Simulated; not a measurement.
# Ga3C: a trial structure relaxed

Where does Ga3C go from the start given, Cu3Au (L1_2) type (Pm-3m, No. 221)?

Method: DFT r2SCAN, scalar-relativistic, plane waves, PAW.

1 further run of the same task is left out (set aside as unsound or not needed).

## (1) The structure to begin with

Symmetry: Pm-3m, No. 221, cubic system. The conventional cell has a = 3.891 Å, b = 3.891 Å, c = 3.891 Å, α = 90.00°, β = 90.00°, γ = 90.00°. Ga (site symmetry 4/mmm) is surrounded by 8 Ga at 2.75 Å and 4 C at 2.75 Å. C (site symmetry m-3m) has 12 Ga at 2.75 Å as nearest neighbours.

As a file:

```
CELL_PARAMETERS angstrom
3.89140 0.00000 0.00000
0.00000 3.89140 0.00000
0.00000 0.00000 3.89140
ATOMIC_POSITIONS crystal
Ga 0.00000 0.50000 0.50000
Ga 0.50000 0.00000 0.50000
Ga 0.50000 0.50000 0.00000
C 0.00000 0.00000 0.00000
```

## (2) Quick check of gap, pressure and forces

input.yaml

```yaml
crystal:
  lattice:
    - [3.8914034414, 0.0, 0.0]
    - [0.0, 3.8914034414, 0.0]
    - [0.0, 0.0, 3.8914034414]
  atoms:
    - { symbol: Ga, position: [0.0, 0.5, 0.5] }
    - { symbol: Ga, position: [0.5, 0.0, 0.5] }
    - { symbol: Ga, position: [0.5, 0.5, 0.0] }
    - { symbol: C, position: [0.0, 0.0, 0.0] }
basis:
  ecutwfc: 500
kpoints:
  mp_grid: { grid: [6, 6, 6] }
hamiltonian:
  xc: r2scan
scf:
  occupations: { method: gaussian, width: 0.1 }
  lower_state_search: "off"
output:
  forces: true
  stress: true
  eigenvalues: true
```

Command:

```console
$ dft run input.yaml --threads 1 --pin off --max-ram 2560MiB --backend cpu --events-out ev --progress --plain --runs-dir out
```

What it wrote (excerpt; [...] marks lines left out):

```text
[...]
SCF converged after 8 iterations
Free energy (F): -11617.415740 eV
[...]
E sigma→0 (E₀):  -11617.413065 eV
Entropy (-TS):   -0.005350 eV (-1.338 meV/atom)
Fermi energy:    10.722794 eV
[...]
--- Forces (eV/Å), atoms counted from 1 ---
  atom   1  Ga     0.00000000     0.00000000     0.00000000
  atom   2  Ga     0.00000000    -0.00000000     0.00000000
  atom   3  Ga     0.00000000    -0.00000000    -0.00000000
  atom   4  C     -0.00000000    -0.00000000    -0.00000000
[...]
--- Stress (GPa, compression-positive) ---
       -1.969920      -0.000000       0.000000
        0.000000      -1.969920      -0.000000
        0.000000       0.000000      -1.969920
  P = ⅓ Tr σ = -1.9699 GPa (-19.699 kbar)
--- Band table (eV; the first three rows and the last of 20) ---
  k-point 0: bands = ["-5.3350", "-5.2637", "-5.2637", "-5.2637", "-5.0883", "-5.0883", "-4.8500", "-4.8500", "-4.8500", "-4.7526", "-4.7526", "-4.6662", "-4.6092", "-4.6092", "-4.6092", "-2.9592", "4.1991", "7.0219", "7.0219", "7.0219", "9.6052", "9.6052", "13.3095", "13.3095", [...]
[...]
```

Wall time 5.9 s (1 thread of Intel Xeon Platinum 8259CL at 2.50GHz (Skylake/Cascade Lake), shared host); peak memory 0.51 GiB.

From the probe: pressure -2.0 GPa, largest force 0.00 eV/Å, gap on this mesh none (metal). By this gap the next run takes a mesh of 12×12×12.

## (3) The relaxation

Changes to input.yaml since step 2:

```diff
@@ -13,3 +13,3 @@
 kpoints:
-  mp_grid: { grid: [6, 6, 6] }
+  mp_grid: { grid: [12, 12, 12] }
 hamiltonian:
@@ -18,3 +18,2 @@
   occupations: { method: gaussian, width: 0.1 }
-  lower_state_search: "off"
 output:
@@ -23 +22,6 @@
   eigenvalues: true
+relax:
+  adjacent_minimum: "off"
+  f_tol: 0.01
+  max_steps: 80
+  cell: { stress_tol: 0.05 }
```

Command:

```console
$ dft run input.yaml --threads 1 --pin off --max-ram 2560MiB --backend cpu --events-out ev --progress --plain --runs-dir out
```

What it wrote:

```text
Warning: RAYON_NUM_THREADS=1 ignored (pool sized by the plan → 1); use --threads N
Engine: dft, x86_64-unknown-linux-gnu
Pseudopotentials: kind: paw
Pseudopotential: Ga, paw, valence charge 13, recommended cutoff 500 eV (meta_gga), Ga.paw
Pseudopotential: C, paw, valence charge 4, recommended cutoff 500 eV (meta_gga), C.paw
Functional definition: r2SCAN
  parameter k0 = 0.174
  parameter k1 = 0.065
  parameter a1 = 4.9479
  exchange = r2scan_x(k0 = k0, k1 = k1, a1 = a1)
  correlation = r2scan_c
Crystal: 4 atoms, lattice volume = 58.928 Å³
Basis set: ecut = 500 eV, 1503 PW (Γ), exchange–correlation on 120×120×120 points (64 copies of the dense FFT grid, shifted against one another)
Bands: 26, of which v1, the nominal top of the filled ones, is band 22 counted from 1 (21 counted from 0)
Symmetry: 48 space group operations
Space group: Pm-3m (ITA 221), of the structure as read, at distance tolerance 3.9e-5 Å
k-points: 84 of 1728
Non-local potential: Ga, projectors of the file, l = 0: 2, l = 1: 2, l = 2: 3, l = 3: 1
Non-local potential: C, projectors of the file, l = 0: 2, l = 1: 2, l = 2: 1
PAW form: soft (Blöchl's): semilocal exchange-correlation on the pseudo side does not see the compensation charge
PAW frozen core: Ga, regenerated for the run's functional (the file was generated under x = pbe(κ = 0.804, μ = 0.2195149727645171), c = pbe(β = 0.06672455060314922))
PAW frozen core: C, regenerated for the run's functional (the file was generated under x = pbe(κ = 0.804, μ = 0.2195149727645171), c = pbe(β = 0.06672455060314922))
PAW one-centre angular grid: Ga, 590 points (default); XC on 160 Gauss nodes
PAW one-centre angular grid: C, 302 points (default); XC on 239 of its mesh's 2573 points in the sphere
Initial density: superposition of atomic densities (neutral atoms: chi_scale 0, normalization atom), corrected by the library's trained network
Initial wavefunctions: pseudopotential atomic-orbital guess
Functional: x = r2scan, c = r2scan; τ floored in thin density (d = 2e-4 eV/Å³)
SCF iter   1: F=—  HF=-11617.383192 eV  |F-HF|=—  |Δ(HF+E_count)|=         —  Δρ=1.38e-2  dr2=1.02e-1  dr2_τ=2.91e-3  ethr=1.77e-3  ⟨swp⟩=5.5  Hψ=8530  notcnv=0
preconditioner: auto → Kerker (q_TF=auto, 2.589 Å⁻¹)  [metal: Δε(μ)=0.029 eV  Ē_g=15.504 eV  σ=0.100 eV  W_gap=0.16  n_scr=18 (ndim 8)  ℏωp=31.7 eV  f_vac=0.000  D(μ)=1.30/eV (n_scr^D=6)]
SCF iter   2: F=—  HF=-11617.391738 eV  |F-HF|=—  |Δ(HF+E_count)|=   8.55e-3  Δρ=2.89e-3  dr2=1.74e-3  dr2_τ=2.15e-3  ethr=2.38e-4  ⟨swp⟩=2.0  Hψ=5015  notcnv=0  defer=25
SCF iter   3: F=—  HF=-11617.391273 eV  |F-HF|=—  |Δ(HF+E_count)|=   4.65e-4  Δρ=2.55e-3  dr2=1.40e-3  dr2_τ=1.53e-5  ethr=4.04e-6  ⟨swp⟩=2.0  Hψ=3742  notcnv=0  defer=25
SCF iter   4: F=—  HF=-11617.391296 eV  |F-HF|=—  |Δ(HF+E_count)|=   2.29e-5  Δρ=4.33e-4  dr2=8.60e-5  dr2_τ=2.74e-5  ethr=3.25e-6  ⟨swp⟩=2.6  Hψ=3938  notcnv=0  defer=25
SCF iter   5: F=—  HF=-11617.391305 eV  |F-HF|=—  |Δ(HF+E_count)|=   9.75e-6  Δρ=1.70e-4  dr2=1.48e-5  dr2_τ=1.40e-7  ethr=2.00e-7  ⟨swp⟩=2.0  Hψ=3972  notcnv=0  defer=25
SCF iter   6: F=—  HF=-11617.391335 eV  |F-HF|=—  |Δ(HF+E_count)|=   2.98e-5  Δρ=6.46e-5  dr2=3.18e-6  dr2_τ=7.32e-8  ethr=3.44e-8  ⟨swp⟩=2.0  Hψ=3974  notcnv=0  defer=25
SCF iter   7: F=—  HF=-11617.391338 eV  |F-HF|=—  |Δ(HF+E_count)|=   3.16e-6  Δρ=1.19e-5  dr2=1.62e-7  dr2_τ=1.43e-8  ethr=7.39e-9  ⟨swp⟩=2.0  Hψ=2865  notcnv=0  defer=25
SCF iter   8: F=-11617.391338 eV  HF=-11617.391338 eV  |F-HF|=1.67e-8  |Δ(HF+E_count)|=   3.36e-8  Δρ=4.89e-6  dr2=2.95e-8  dr2_τ=5.81e-10  ethr=2.33e-10  ⟨swp⟩=5.2  Hψ=8596  notcnv=0
SCF 1 converged in 8 iterations: F = -11617.391338 eV  dr2 = 2.95e-8
relax step   1: F+E_penalty+E_count = -11617.39133841 eV  Δ(F+E_penalty+E_count) = +0.000e0 eV  max|allowed force component| = 1.806e-29 eV/Å  Δτ_max = 0.0000 Å  P = -1.434 GPa  Ω = 58.928 Å³  (8 SCF iters, dr2 threshold 1.00e-7 eV, accepted)
Crystal: 4 atoms, lattice volume = 57.804 Å³
Basis set: ecut = 500 eV, 1419 PW (Γ), exchange–correlation on 120×120×120 points (64 copies of the dense FFT grid, shifted against one another)
Initial density: handed on by an earlier stage of this run
Initial wavefunctions: those handed on with the density
iter 1 solved again at ethr=3.02e-7 eV; its pass at ethr=3.10e-3 eV (dr2=1.30e-4 eV) is discarded
SCF iter   1: F=—  HF=-11617.388226 eV  |F-HF|=—  |Δ(HF+E_count)|=         —  Δρ=4.34e-4  dr2=1.29e-4  dr2_τ=1.52e-3  ethr=3.02e-7  ⟨swp⟩=2.1  Hψ=11690  notcnv=0
preconditioner: auto → Kerker (q_TF=auto, 2.597 Å⁻¹)  [metal: Δε(μ)=0.021 eV  Ē_g=15.352 eV  σ=0.100 eV  W_gap=0.12  n_scr=18 (ndim 8)  ℏωp=32.0 eV  f_vac=0.000  D(μ)=1.34/eV (n_scr^D=6)]
SCF iter   2: F=—  HF=-11617.396537 eV  |F-HF|=—  |Δ(HF+E_count)|=   8.31e-3  Δρ=8.90e-4  dr2=7.14e-4  dr2_τ=3.07e-5  ethr=3.00e-7  ⟨swp⟩=2.1  Hψ=4032  notcnv=0  recentre
SCF iter   3: F=—  HF=-11617.396498 eV  |F-HF|=—  |Δ(HF+E_count)|=   3.88e-5  Δρ=7.36e-4  dr2=4.94e-4  dr2_τ=1.66e-5  ethr=3.00e-7  ⟨swp⟩=1.0  Hψ=2185  notcnv=0
SCF iter   4: F=—  HF=-11617.396450 eV  |F-HF|=—  |Δ(HF+E_count)|=   4.87e-5  Δρ=3.39e-4  dr2=1.09e-4  dr2_τ=4.24e-6  ethr=3.00e-7  ⟨swp⟩=2.0  Hψ=2735  notcnv=0
SCF iter   5: F=—  HF=-11617.396441 eV  |F-HF|=—  |Δ(HF+E_count)|=   8.67e-6  Δρ=1.03e-4  dr2=1.02e-5  dr2_τ=5.11e-7  ethr=2.53e-7  ⟨swp⟩=2.2  Hψ=2589  notcnv=0
SCF iter   6: F=—  HF=-11617.396441 eV  |F-HF|=—  |Δ(HF+E_count)|=   3.06e-7  Δρ=8.06e-5  dr2=7.20e-6  dr2_τ=3.01e-7  ethr=2.37e-8  ⟨swp⟩=2.2  Hψ=3452  notcnv=0
SCF iter   7: F=—  HF=-11617.396440 eV  |F-HF|=—  |Δ(HF+E_count)|=   4.15e-7  Δρ=5.88e-5  dr2=3.75e-6  dr2_τ=1.60e-7  ethr=1.68e-8  ⟨swp⟩=1.0  Hψ=2184  notcnv=0
SCF iter   8: F=—  HF=-11617.396440 eV  |F-HF|=—  |Δ(HF+E_count)|=   3.79e-7  Δρ=2.19e-5  dr2=5.25e-7  dr2_τ=2.17e-8  ethr=8.71e-9  ⟨swp⟩=1.7  Hψ=2305  notcnv=0
SCF iter   9: F=-11617.396440 eV  HF=-11617.396440 eV  |F-HF|=1.64e-7  |Δ(HF+E_count)|=   4.22e-8  Δρ=1.44e-5  dr2=2.22e-7  dr2_τ=9.56e-9  ethr=9.30e-10  ⟨swp⟩=3.2  Hψ=6179  notcnv=0
SCF 2 converged in 9 iterations: F = -11617.396440 eV  dr2 = 2.22e-7
relax step   2: F+E_penalty+E_count = -11617.39643963 eV  Δ(F+E_penalty+E_count) = -5.101e-3 eV  max|allowed force component| = 1.545e-30 eV/Å  Δτ_max = 0.0000 Å  P = +0.136 GPa  Ω = 57.804 Å³  energy of the carried Pulay correction = +4.525e-4 eV  (9 SCF iters, dr2 threshold 4.00e-7 eV, accepted)
Crystal: 4 atoms, lattice volume = 57.900 Å³
iter 1 solved again at ethr=3.03e-9 eV; its pass at ethr=3.10e-3 eV (dr2=1.30e-6 eV) is discarded
SCF iter   1: F=—  HF=-11617.396377 eV  |F-HF|=—  |Δ(HF+E_count)|=         —  Δρ=3.89e-5  dr2=1.27e-6  dr2_τ=1.12e-5  ethr=3.03e-9  ⟨swp⟩=2.4  Hψ=10744  notcnv=0
preconditioner: auto → Kerker (q_TF=auto, 2.596 Å⁻¹)  [metal: Δε(μ)=0.022 eV  Ē_g=15.357 eV  σ=0.100 eV  W_gap=0.12  n_scr=18 (ndim 8)  ℏωp=32.0 eV  f_vac=0.000  D(μ)=1.37/eV (n_scr^D=6)]
SCF iter   2: F=—  HF=-11617.396441 eV  |F-HF|=—  |Δ(HF+E_count)|=   6.42e-5  Δρ=7.77e-5  dr2=5.50e-6  dr2_τ=3.21e-7  ethr=2.96e-9  ⟨swp⟩=2.1  Hψ=4030  notcnv=0  recentre
SCF iter   3: F=—  HF=-11617.396441 eV  |F-HF|=—  |Δ(HF+E_count)|=   4.55e-7  Δρ=5.78e-5  dr2=2.91e-6  dr2_τ=6.53e-8  ethr=2.96e-9  ⟨swp⟩=1.5  Hψ=2242  notcnv=0
SCF iter   4: F=—  HF=-11617.396440 eV  |F-HF|=—  |Δ(HF+E_count)|=   2.45e-7  Δρ=2.63e-5  dr2=7.31e-7  dr2_τ=7.32e-8  ethr=2.96e-9  ⟨swp⟩=2.1  Hψ=2929  notcnv=0
SCF iter   5: F=—  HF=-11617.396440 eV  |F-HF|=—  |Δ(HF+E_count)|=   6.27e-8  Δρ=2.99e-5  dr2=1.07e-6  dr2_τ=1.98e-8  ethr=1.70e-9  ⟨swp⟩=2.6  Hψ=3742  notcnv=0
SCF iter   6: F=—  HF=-11617.396440 eV  |F-HF|=—  |Δ(HF+E_count)|=   5.10e-8  Δρ=2.72e-5  dr2=8.33e-7  dr2_τ=2.02e-8  ethr=1.70e-9  ⟨swp⟩=1.0  Hψ=2184  notcnv=0
SCF iter   7: F=—  HF=-11617.396440 eV  |F-HF|=—  |Δ(HF+E_count)|=   1.21e-7  Δρ=7.95e-6  dr2=7.17e-8  dr2_τ=1.20e-9  ethr=1.70e-9  ⟨swp⟩=1.8  Hψ=2304  notcnv=0
SCF iter   8: F=-11617.396440 eV  HF=-11617.396440 eV  |F-HF|=3.62e-10  |Δ(HF+E_count)|=   9.19e-9  Δρ=7.71e-7  dr2=2.76e-10  dr2_τ=2.07e-11  ethr=1.07e-10  ⟨swp⟩=3.9  Hψ=6372  notcnv=0
SCF 3 converged in 8 iterations: F = -11617.396440 eV  dr2 = 2.76e-10
relax step   3: F+E_penalty+E_count = -11617.39644031 eV  Δ(F+E_penalty+E_count) = -6.869e-7 eV  max|allowed force component| = 7.158e-30 eV/Å  Δτ_max = 0.0000 Å  P = -0.004 GPa  Ω = 57.900 Å³  energy of the carried Pulay correction = +4.137e-4 eV  (8 SCF iters, dr2 threshold 4.62e-8 eV, accepted)
Initial wavefunctions: pseudopotential atomic-orbital guess (no wavefunctions were taken with the density)
iter 1 solved again at ethr=1.59e-8 eV; its pass at ethr=3.10e-3 eV (dr2=6.84e-6 eV) is discarded
SCF iter   1: F=—  HF=-11617.396055 eV  |F-HF|=—  |Δ(HF+E_count)|=         —  Δρ=2.82e-5  dr2=1.60e-7  dr2_τ=8.55e-8  ethr=1.59e-8  ⟨swp⟩=3.2  Hψ=14733  notcnv=0
preconditioner: auto → Kerker (q_TF=auto, 2.596 Å⁻¹)  [metal: Δε(μ)=0.022 eV  Ē_g=15.356 eV  σ=0.100 eV  W_gap=0.12  n_scr=18 (ndim 8)  ℏωp=32.0 eV  f_vac=0.000  D(μ)=1.36/eV (n_scr^D=6)]
SCF iter   2: F=—  HF=-11617.396051 eV  |F-HF|=—  |Δ(HF+E_count)|=   4.00e-6  Δρ=2.31e-5  dr2=1.49e-7  dr2_τ=3.67e-9  ethr=3.73e-10  ⟨swp⟩=2.0  Hψ=3995  notcnv=0
SCF iter   3: F=—  HF=-11617.396051 eV  |F-HF|=—  |Δ(HF+E_count)|=   1.43e-8  Δρ=5.67e-6  dr2=1.14e-8  dr2_τ=1.77e-9  ethr=3.46e-10  ⟨swp⟩=2.0  Hψ=3975  notcnv=0
SCF iter   4: F=—  HF=-11617.396051 eV  |F-HF|=—  |Δ(HF+E_count)|=   1.48e-8  Δρ=1.49e-6  dr2=1.08e-9  dr2_τ=4.71e-11  ethr=2.65e-11  ⟨swp⟩=2.0  Hψ=3991  notcnv=0
SCF iter   5: F=—  HF=-11617.396051 eV  |F-HF|=—  |Δ(HF+E_count)|=   1.29e-9  Δρ=7.16e-7  dr2=2.15e-10  dr2_τ=2.25e-12  ethr=2.52e-12  ⟨swp⟩=2.0  Hψ=4000  notcnv=0
SCF iter   6: F=—  HF=-11617.396051 eV  |F-HF|=—  |Δ(HF+E_count)|=  1.20e-10  Δρ=3.00e-7  dr2=5.75e-11  dr2_τ=7.62e-12  ethr=1.00e-12  ⟨swp⟩=2.1  Hψ=2558  notcnv=0
SCF iter   7: F=-11617.396051 eV  HF=-11617.396051 eV  |F-HF|=5.46e-12  |Δ(HF+E_count)|=  1.09e-11  Δρ=1.67e-7  dr2=1.52e-11  dr2_τ=5.70e-13  ethr=1.00e-12  ⟨swp⟩=4.0  Hψ=7933  notcnv=0
SCF 4 converged in 7 iterations: F = -11617.396051 eV  dr2 = 1.52e-11
relax step   4: F+E_penalty+E_count = -11617.39605063 eV  Δ(F+E_penalty+E_count) = +3.897e-4 eV  max|allowed force component| = 5.769e-30 eV/Å  Δτ_max = 0.0000 Å  P = -0.010 GPa  Ω = 57.900 Å³  stress off target by 1.03e-2 GPa  SCF on the basis re-selected at this cell (its energy is not comparable with the rows above)  (7 SCF iters)
basis re-selected at this cell: Δ(F+E_penalty+E_count) = +3.897e-4 eV, ΔP = -0.006 GPa vs the last step (what re-selecting the basis moved, of the pressure what is left beyond the Pulay correction that the steps carried, after the strain that the cell walked since its last selection, with what the two solves' SCF thresholds leave and, on support functions, any second-order correction that the steps lacked; it is no measure of the basis error at this ecutwfc). This SCF's stress stands 1.03e-2 GPa from its target on what of the cell is left free (relax.cell.stress_tol is 5.00e-2 GPa) and its largest allowed force component is 5.77e-30 eV/Å (relax.f_tol is 1.00e-2 eV/Å): within both
SCF converged after 7 iterations
Free energy (F): -11617.396051 eV
Harris-Foulkes:  -11617.396051 eV  (|F-HF|=5.46e-12)
Internal energy: -11617.389228 eV  (E = F + TS)
E sigma→0 (E₀):  -11617.392639 eV
Entropy (-TS):   -0.006823 eV (-1.706 meV/atom)
Fermi energy:    10.952138 eV
--- Per-component energies (eV) ---
  E_band       = -68.588205
  E_kinetic    = 421.690948
  E_local      = -5312.225156  (includes V_loc(G=0)·N_el)
  E_nonlocal   = 1303.621438
  E_hartree    = 2506.804373
  E_xc         = -232.529502
  E_vxc        = -241.879964  (∫ρ·V_xc dr)
  E_paw        = -6103.573279  (= ΣΔE_a)
  E_vpaw       = -1266.778359  (= ΣTr[D̂ρ^β])
  E_aug_tail   = -0.000146  (compensation charges beyond the density's cutoff)
  E_vtau       = 13.374265  (kinetic-family band-sum trace: ∫τ·v_τ [+ j·A + Jᵃ·Aᵃ] dr)
  E_ewald      = -4199.193922
  E_core_change = -1.983983  (= ΣΔE_core)
  E_smearing   = -0.006823  (= −TS)
  E_closure    = 0.000000  (closes the sum)
  Σ components = -11617.396051   (vs F -11617.396051, Δ=0.00e0)
--- Forces (eV/Å), atoms counted from 1 ---
  atom   1  Ga    -0.00000000    -0.00000000    -0.00000000
  atom   2  Ga    -0.00000000     0.00000000     0.00000000
  atom   3  Ga     0.00000000     0.00000000    -0.00000000
  atom   4  C     -0.00000000     0.00000000     0.00000000
  max |Σ_I F_I| component: 8.22e-32 eV/Å
--- Stress (GPa, compression-positive) ---
       -0.010273      -0.000000      -0.000000
       -0.000000      -0.010273      -0.000000
       -0.000000      -0.000000      -0.010273
  P = ⅓ Tr σ = -0.0103 GPa (-0.103 kbar)
--- Band table (eV; the first three rows and the last of 84) ---
  k-point 0: bands = ["-5.1001", "-5.0204", "-5.0204", "-5.0204", "-4.8374", "-4.8374", "-4.5872", "-4.5872", "-4.5872", "-4.4875", "-4.4875", "-4.3951", "-4.3376", "-4.3376", "-4.3376", "-2.8540", "4.4745", "7.2025", "7.2025", "7.2025", "9.9227", "9.9227", "13.5953", "13.5953", "13.5953", "18.1512"]
  k-point 1: bands = ["-5.0899", "-5.0182", "-5.0113", "-5.0113", "-4.8357", "-4.8299", "-4.5894", "-4.5886", "-4.5886", "-4.4942", "-4.4873", "-4.4005", "-4.3509", "-4.3509", "-4.3376", "-2.7870", "4.2478", "6.9266", "7.2793", "7.2793", "9.9809", "10.5058", "13.4253", "13.5022", "13.5022", "17.6958"]
  k-point 2: bands = ["-5.0606", "-5.0119", "-4.9842", "-4.9842", "-4.8308", "-4.8082", "-4.5953", "-4.5928", "-4.5928", "-4.5145", "-4.4868", "-4.4164", "-4.3888", "-4.3888", "-4.3376", "-2.5861", "3.5853", "6.6133", "7.5062", "7.5062", "10.1540", "11.5504", "13.1868", "13.1868", "13.2006", "16.7100"]
  k-point 83: bands = ["-4.9954", "-4.9381", "-4.9381", "-4.9381", "-4.8000", "-4.8000", "-4.8000", "-4.5659", "-4.5659", "-4.5659", "-4.5283", "-4.5283", "-4.3844", "-4.3844", "-4.3844", "1.3200", "5.4075", "5.7727", "5.7727", "5.7727", "6.0725", "6.0725", "6.0725", "16.3701", "16.3701", "16.3701"]
--- Relaxed structure (3 steps of the walk, 3 accepted, 1 SCFs on fresh bases) ---
  F+E_penalty+E_count = -11617.39605063 eV   max|allowed force component| = 5.769e-30 eV/Å   (the final SCF, on the basis selected at the relaxed cell)
  cell:  # Å, volume = 57.8996 Å³
    - [3.8686417673170013, -6.419766481290786e-35, 3.851859888774472e-34]
    - [-6.419766481290786e-35, 3.8686417673170013, 3.209883240645393e-35]
    - [3.851859888774472e-34, 3.209883240645393e-35, 3.8686417673170013]
  atoms:
    - { symbol: Ga, position: [4.0518280349144146e-36, 0.5, 0.5] }
    - { symbol: Ga, position: [0.5, -7.088685230067441e-37, 0.5] }
    - { symbol: Ga, position: [0.5, 0.5, -1.9332777900096214e-37] }
    - { symbol: C, position: [-7.451174815726171e-36, -1.9332777900407454e-37, 3.222129650008444e-37] }
```

Run time: 80 s. Hardware: 1 thread of Intel Xeon Platinum 8259CL at 2.50GHz (Skylake/Cascade Lake), shared host; peak memory 0.61 GiB.

The steps of the relaxation:

```
step  E - E(step 1) (eV/cell)  largest force component (eV/Å)  pressure (GPa)  volume (Å³)
   1                   0.0000                          0.0000           -1.43        58.93
   2                  -0.0051                          0.0000            0.14        57.80
   3                  -0.0051                          0.0000            0.00        57.90
   4                  -0.0047                          0.0000           -0.01        57.90
```

Step 1 is the start. Step 4 repeats the geometry before it on a plane-wave basis chosen anew for that cell, so its energy need not be comparable with the rows above.

|  | before | after | change |
| --- | --- | --- | --- |
| a (Å) | 3.891 | 3.869 | -0.6 % |
| b (Å) | 3.891 | 3.869 | -0.6 % |
| c (Å) | 3.891 | 3.869 | -0.6 % |
| volume (Å³/atom) | 14.73 | 14.47 | -1.7 % |
| shortest distance (Å) | 2.752 | 2.736 | -0.6 % |
| space group (0.01 Å) | Pm-3m | Pm-3m | same |

The run keeps the 48 symmetry operations of the start, so it could not have lowered the symmetry.

## (4) Changing settings: ecutwfc 800 eV, occupations.method methfessel_paxton, occupations.width 0.025

input.yaml

```yaml
crystal:
  lattice:
    - [3.8686417673, 0.0, 0.0]
    - [0.0, 3.8686417673, 0.0]
    - [0.0, 0.0, 3.8686417673]
  atoms:
    - { symbol: Ga, position: [0.0, 0.5, 0.5] }
    - { symbol: Ga, position: [0.5, 0.0, 0.5] }
    - { symbol: Ga, position: [0.5, 0.5, 0.0] }
    - { symbol: C, position: [0.0, 0.0, 0.0] }
basis:
  ecutwfc: "800 eV"
kpoints:
  mp_grid: { grid: [12, 12, 12] }
hamiltonian:
  xc: r2scan
scf:
  occupations: { method: methfessel_paxton, width: 0.025 }
output:
  forces: true
  eigenvalues: true
  stress: true
```

Command:

```console
$ dft run input.yaml --threads 1 --pin off --max-ram 2560MiB --backend cpu --events-out ev --progress --plain --runs-dir out
```

What it wrote (excerpt; [...] marks lines left out):

```text
Warning: RAYON_NUM_THREADS=1 ignored (pool sized by the plan → 1); use --threads N
[...]
[... 4 set-up lines as earlier in the session ...]
[...]
Crystal: 4 atoms, lattice volume = 57.900 Å³
Basis set: ecut = 800 eV, 2945 PW (Γ), exchange–correlation on 144×144×144 points (64 copies of the dense FFT grid, shifted against one another)
Bands: 26, of which v1, the nominal top of the filled ones, is band 22 counted from 1 (21 counted from 0)
[... 2 set-up lines as earlier in the session ...]
k-points: 84 of 1728
[...]
SCF converged after 7 iterations
Stability not checked: this state was not tested for a lower state beside it, because cold or Methfessel-Paxton smearing, or corrected tetrahedra, fill the levels in a way that the test cannot read (fill_not_monotonic; see scf.lower_state_search)
Free energy (F): -11617.397667 eV
[...]
E sigma→0 (E₀):  -11617.397643 eV
Entropy (-TS):   -0.000093 eV (-0.023 meV/atom)
Fermi energy:    10.957029 eV
[...]
--- Forces (eV/Å), atoms counted from 1 ---
  atom   1  Ga     0.00000000     0.00000000     0.00000000
  atom   2  Ga    -0.00000000    -0.00000000     0.00000000
  atom   3  Ga    -0.00000000    -0.00000000    -0.00000000
  atom   4  C     -0.00000000     0.00000000    -0.00000000
[...]
--- Stress (GPa, compression-positive) ---
        0.076433       0.000000       0.000000
        0.000000       0.076433       0.000000
        0.000000       0.000000       0.076433
  P = ⅓ Tr σ = 0.0764 GPa (0.764 kbar)
--- Band table (eV; the first three rows and the last of 84) ---
[... band rows left out ...]
[...]
```

Wall time 46 s (1 thread of Intel Xeon Platinum 8259CL at 2.50GHz (Skylake/Cascade Lake), shared host); peak memory 0.75 GiB.

```
    run     ending        energy change  pressure (GPa)  gap (eV)  force (eV/Å)  cycles  time
 step 3  converged                    0             0.0      0.00          0.00       -  80 s
variant  converged  -1.3 meV/atom (σ→0)             0.1      0.00          0.00       7  46 s
```

Changing the cutoff and smearing moves the energy by -1.3 meV/atom (σ→0 values). More than one kind of setting changed, and this run alone doesn't tell their shares apart.

(Continued in part 2 of 2.)
